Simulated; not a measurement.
# A two-dimensional sheet of SnTeSe of the 1T type: thickness against lattice constant, part 2 of 2

A grid of calculations on a two-dimensional sheet of SnTeSe of the 1T type (3 atoms in the cell), to see where the energy is lowest and how it rises around there.

DFT PBE+D3(BJ), scalar-relativistic, plane waves, PAW. The steps go on from the part before.

## (7) The run at (3.935 Å, 3.364 Å)

input.yaml

```yaml
crystal:
  lattice:
    - [3.935, 0.0, 0.0]
    - [-1.9675, 3.4078099639, 0.0]
    - [0.0, 0.0, 32.0]
  atoms:
    - { symbol: Sn, position: [0.0, 0.0, 0.5029606061] }
    - { symbol: Se, position: [0.3333333333, 0.6666666667, 0.5510427287] }
    - { symbol: Te, position: [0.6666666667, 0.3333333333, 0.4459177287] }
  periodic: [true, true, false]
basis:
  ecutwfc: 420
kpoints:
  mp_grid: { grid: [12, 12, 1] }
hamiltonian:
  xc: pbe
  dispersion: d3bj
scf:
  occupations: { method: gaussian, width: 0.1 }
output:
  forces: true
  stress: true
  eigenvalues: true
```

Command:

```bash
$ dft run input.yaml --threads 1 --pin off --max-ram 3072MiB --backend cpu --events-out ev --progress --plain --runs-dir out
```

The log of the run, shortened:

```text
Warning: RAYON_NUM_THREADS=1 ignored (pool sized by the plan → 1); use --threads N
[...]
Pseudopotentials: kind: paw
Pseudopotential: Sn, paw, valence charge 14, recommended cutoff 420 eV (normal), Sn.paw
Pseudopotential: Se, paw, valence charge 16, recommended cutoff 420 eV (normal), Se.paw
Pseudopotential: Te, paw, valence charge 16, recommended cutoff 420 eV (normal), Te.paw
Functional definition: PBE
[...]
Crystal: 3 atoms, lattice volume = 429.111 Å³
Basis set: ecut = 420 eV, 8495 PW (Γ), exchange–correlation on 54×54×432 points (8 copies of the dense FFT grid, shifted against one another)
Bands: 28, of which v1, the nominal top of the filled ones, is band 23 counted from 1 (22 counted from 0)
Symmetry: 6 space group operations
Space group: P3m1 (ITA 156), of the structure as read, at distance tolerance 7.5e-5 Å
k-points: 19 of 144 (time reversal used)
[...]
SCF iter   1: F=—  HF=-18474.586856 eV  |F-HF|=—  |Δ(HF+E_count)|=         —  Δρ=1.64e-3  dr2=1.29e-1  ethr=1.77e-3  ⟨swp⟩=15.8  Hψ=3863  notcnv=0
[...]
SCF iter   7: F=-18474.578602 eV  HF=-18474.578602 eV  |F-HF|=2.91e-11  |Δ(HF+E_count)|=   4.90e-8  Δρ=1.76e-6  dr2=5.30e-8  ethr=2.17e-10  ⟨swp⟩=17.4  Hψ=2982  notcnv=0
[...]
SCF converged after 7 iterations
Free energy (F): -18474.578602 eV
[...]
E sigma→0 (E₀):  -18474.575688 eV
Entropy (-TS):   -0.005828 eV (-1.943 meV/atom)
Fermi energy:    -5.134460 eV
[...]
--- Forces (eV/Å), atoms counted from 1 ---
  atom   1  Sn     0.00000000     0.00000000    -0.04053246
  atom   2  Se     0.00000000     0.00000000     0.25171411
  atom   3  Te    -0.00000000     0.00000000    -0.21116530
[...]
--- 2D stress c σ (N/m, compression-positive) ---
        0.425314       0.000000       0.000000
        0.000000       0.425314       0.000000
        0.000000       0.000000       0.000000
  P = ½ c Tr σ = 0.4253 N/m
--- Band table (eV; the first three rows and the last of 19) ---
[...]
  ° read free of the cell's end (the report's vacuum.weakly_bound_levels)
```

Wall time 14 s (1 thread of Intel Xeon Platinum 8488C (Sapphire Rapids), shared host); peak memory 0.66 GiB.

This gives work function 5.31 eV (top face), 4.96 eV (bottom face).

## (8) Point (3.935 Å, 3.305 Å)

input.yaml

```yaml
crystal:
  lattice:
    - [3.935, 0.0, 0.0]
    - [-1.9675, 3.4078099639, 0.0]
    - [0.0, 0.0, 32.0]
  atoms:
    - { symbol: Sn, position: [0.0, 0.0, 0.5028820263] }
    - { symbol: Se, position: [0.3333333333, 0.6666666667, 0.5501208537] }
    - { symbol: Te, position: [0.6666666667, 0.3333333333, 0.4468396037] }
  periodic: [true, true, false]
basis:
  ecutwfc: 420
kpoints:
  mp_grid: { grid: [12, 12, 1] }
hamiltonian:
  xc: pbe
  dispersion: d3bj
scf:
  occupations: { method: gaussian, width: 0.1 }
output:
  forces: true
  stress: true
  eigenvalues: true
```

Command:

```bash
$ dft run input.yaml --threads 1 --pin off --max-ram 3072MiB --backend cpu --events-out ev --progress --plain --runs-dir out
```

The log of the run, shortened:

```text
[...]
SCF converged after 7 iterations
Free energy (F): -18474.558051 eV
[...]
E sigma→0 (E₀):  -18474.554990 eV
Entropy (-TS):   -0.006122 eV (-2.041 meV/atom)
Fermi energy:    -5.164342 eV
[...]
--- Forces (eV/Å), atoms counted from 1 ---
  atom   1  Sn    -0.00000000     0.00000000    -0.08271155
  atom   2  Se     0.00000000     0.00000000     0.51360418
  atom   3  Te    -0.00000000     0.00000000    -0.43089016
[...]
--- 2D stress c σ (N/m, compression-positive) ---
        0.909003       0.000000       0.000000
        0.000000       0.909003       0.000000
        0.000000       0.000000       0.000000
  P = ½ c Tr σ = 0.9090 N/m
--- Band table (eV; the first three rows and the last of 19) ---
[...]
  ° read free of the cell's end (the report's vacuum.weakly_bound_levels)
```

It took 14 s on 1 thread of Intel Xeon Platinum 8488C (Sapphire Rapids), shared host; peak memory 0.66 GiB.

This gives work function 5.33 eV (top face), 5.00 eV (bottom face).

## (9) Grid point (3.935 Å, 3.423 Å)

input.yaml

```yaml
crystal:
  lattice:
    - [3.935, 0.0, 0.0]
    - [-1.9675, 3.4078099639, 0.0]
    - [0.0, 0.0, 32.0]
  atoms:
    - { symbol: Sn, position: [0.0, 0.0, 0.5030391858] }
    - { symbol: Se, position: [0.3333333333, 0.6666666667, 0.5519646037] }
    - { symbol: Te, position: [0.6666666667, 0.3333333333, 0.4449958537] }
  periodic: [true, true, false]
basis:
  ecutwfc: 420
kpoints:
  mp_grid: { grid: [12, 12, 1] }
hamiltonian:
  xc: pbe
  dispersion: d3bj
scf:
  occupations: { method: gaussian, width: 0.1 }
output:
  forces: true
  stress: true
  eigenvalues: true
```

Command:

```bash
$ dft run input.yaml --threads 1 --pin off --max-ram 3072MiB --backend cpu --events-out ev --progress --plain --runs-dir out
```

The log of the run, shortened:

```text
[...]
SCF converged after 7 iterations
Free energy (F): -18474.585333 eV
[...]
E sigma→0 (E₀):  -18474.582823 eV
Entropy (-TS):   -0.005021 eV (-1.674 meV/atom)
Fermi energy:    -5.107295 eV
[...]
--- Forces (eV/Å), atoms counted from 1 ---
  atom   1  Sn     0.00000000     0.00000000    -0.00058719
  atom   2  Se     0.00000000     0.00000000     0.00023529
  atom   3  Te    -0.00000000     0.00000000     0.00035058
[...]
--- 2D stress c σ (N/m, compression-positive) ---
       -0.003778       0.000000       0.000000
        0.000000      -0.003778       0.000000
        0.000000       0.000000       0.000000
  P = ½ c Tr σ = -0.0038 N/m
--- Band table (eV; the first three rows and the last of 19) ---
[...]
  ° read free of the cell's end (the report's vacuum.weakly_bound_levels)
```

It took 13 s on 1 thread of Intel Xeon Platinum 8488C (Sapphire Rapids), shared host; peak memory 0.67 GiB.

This gives work function 5.29 eV (top face), 4.92 eV (bottom face).

## (10) Point (3.935 Å, 3.542 Å)

input.yaml

```yaml
crystal:
  lattice:
    - [3.935, 0.0, 0.0]
    - [-1.9675, 3.4078099639, 0.0]
    - [0.0, 0.0, 32.0]
  atoms:
    - { symbol: Sn, position: [0.0, 0.0, 0.5031976772] }
    - { symbol: Se, position: [0.3333333333, 0.6666666667, 0.5538239787] }
    - { symbol: Te, position: [0.6666666667, 0.3333333333, 0.4431364787] }
  periodic: [true, true, false]
basis:
  ecutwfc: 420
kpoints:
  mp_grid: { grid: [12, 12, 1] }
hamiltonian:
  xc: pbe
  dispersion: d3bj
scf:
  occupations: { method: gaussian, width: 0.1 }
output:
  forces: true
  stress: true
  eigenvalues: true
```

Command:

```bash
$ dft run input.yaml --threads 1 --pin off --max-ram 3072MiB --backend cpu --events-out ev --progress --plain --runs-dir out
```

The log of the run, shortened:

```text
Warning: RAYON_NUM_THREADS=1 ignored (pool sized by the plan → 1); use --threads N
[...]
Pseudopotentials: kind: paw
Pseudopotential: Sn, paw, valence charge 14, recommended cutoff 420 eV (normal), Sn.paw
Pseudopotential: Se, paw, valence charge 16, recommended cutoff 420 eV (normal), Se.paw
Pseudopotential: Te, paw, valence charge 16, recommended cutoff 420 eV (normal), Te.paw
Functional definition: PBE
[...]
Crystal: 3 atoms, lattice volume = 429.111 Å³
Basis set: ecut = 420 eV, 8495 PW (Γ), exchange–correlation on 54×54×432 points (8 copies of the dense FFT grid, shifted against one another)
Bands: 28, of which v1, the nominal top of the filled ones, is band 23 counted from 1 (22 counted from 0)
Symmetry: 6 space group operations
Space group: P3m1 (ITA 156), of the structure as read, at distance tolerance 7.5e-5 Å
k-points: 19 of 144 (time reversal used)
[...]
SCF iter   1: F=—  HF=-18474.568635 eV  |F-HF|=—  |Δ(HF+E_count)|=         —  Δρ=1.68e-3  dr2=1.43e-1  ethr=1.77e-3  ⟨swp⟩=15.1  Hψ=3719  notcnv=0
[...]
SCF iter   7: F=-18474.559398 eV  HF=-18474.559398 eV  |F-HF|=2.24e-8  |Δ(HF+E_count)|=   2.13e-7  Δρ=1.95e-6  dr2=2.62e-8  ethr=2.17e-10  ⟨swp⟩=7.5  Hψ=2137  notcnv=0
[...]
SCF converged after 7 iterations
Free energy (F): -18474.559398 eV
[...]
E sigma→0 (E₀):  -18474.556258 eV
Entropy (-TS):   -0.006279 eV (-2.093 meV/atom)
Fermi energy:    -5.067165 eV
[...]
--- Forces (eV/Å), atoms counted from 1 ---
  atom   1  Sn     0.00000000     0.00000000     0.08620761
  atom   2  Se    -0.00000000     0.00000000    -0.47040016
  atom   3  Te     0.00000000     0.00000000     0.38418665
[...]
--- 2D stress c σ (N/m, compression-positive) ---
       -0.721444       0.000000       0.000000
        0.000000      -0.721444       0.000000
        0.000000       0.000000       0.000000
  P = ½ c Tr σ = -0.7214 N/m
--- Band table (eV; the first three rows and the last of 19) ---
[...]
  ° read free of the cell's end (the report's vacuum.weakly_bound_levels)
```

It took 15 s on 1 thread of Intel Xeon Platinum 8488C (Sapphire Rapids), shared host; peak memory 0.67 GiB.

From the log: work function 5.26 eV (top face), 4.87 eV (bottom face).

## (11) All points together

49 points were computed. Energies in meV/atom, from the lowest computed point:

| thickness: height of Se2 above Te3, all heights scaled alike (Å) ↓, lattice constant a of the sheet (both vectors scaled alike) (Å) → | 3.777 | 3.830 | 3.882 | 3.935 | 3.987 | 4.040 | 4.092 |
| --- | --- | --- | --- | --- | --- | --- | --- |
| 3.601 | 33.8 | 19.6 | 15.0 | 18.8 | 29.9 | 48.1 | 71.7 |
| 3.542 | 32.3 | 14.8 | 7.4 | 8.6 | 17.7 | 33.9 | 56.0 |
| 3.483 | 35.2 | 14.1 | 3.7 | 2.3 | 8.9 | 23.1 | 43.3 |
| 3.423 | 43.0 | 18.2 | 4.4 | 0.0 | 4.0 | 15.6 | 33.7 |
| 3.364 | 56.2 | 27.4 | 10.1 | 2.2 | 3.2 | 12.1 | 27.7 |
| 3.305 | 75.4 | 42.2 | 20.7 | 9.1 | 6.7 | 12.4 | 25.3 |
| 3.245 | 101.5 | 63.0 | 36.9 | 21.0 | 14.8 | 17.1 | 26.9 |

On the same grid, band gap on the k-mesh (eV):

```
thickness: height of Se2 above Te3, all heights scaled alike (Å) ↓, lattice constant a of the sheet (both vectors scaled alike) (Å) →  3.777  3.830  3.882  3.935  3.987  4.040  4.092
                                                                                                                                3.601  0.000  0.000  0.000  0.000  0.000  0.000  0.000
                                                                                                                                3.542  0.000  0.000  0.000  0.000  0.000  0.000  0.000
                                                                                                                                3.483  0.000  0.000  0.000  0.000  0.000  0.000  0.000
                                                                                                                                3.423  0.000  0.000  0.000  0.000  0.000  0.000  0.000
                                                                                                                                3.364  0.000  0.000  0.000  0.000  0.000  0.000  0.000
                                                                                                                                3.305  0.000  0.000  0.000  0.000  0.000  0.000  0.000
                                                                                                                                3.245  0.000  0.000  0.000  0.000  0.000  0.000  0.090
```

## (12) What came out

This closing draws on all 2 parts.

| quantity | value |
| --- | --- |
| lowest point | (3.935 Å, 3.423 Å) |
| highest computed point | (3.777 Å, 3.245 Å), 101.5 meV/atom above the lowest |
| lowest point against the relaxed sheet | -0.000 eV |
| band gap on the k-mesh (eV) | 0.000 at (3.777 Å, 3.245 Å) to 0.090 at (4.092 Å, 3.245 Å); 0.000 at the lowest point |
| time for all points | 12 min on 1 thread, shared host |

What this shows: The lowest computed point is at (3.935 Å, 3.423 Å). No other kind of well shows on this grid. The highest computed point, (3.777 Å, 3.245 Å), lies 101.5 meV/atom above the lowest. Round the minimum the valley is somewhat tilted: raising the first coordinate shifts the best value of the second coordinate downwards (coupling k₁₂/√(k₁₁k₂₂) about 0.5). The runs treat Te without spin-orbit coupling.
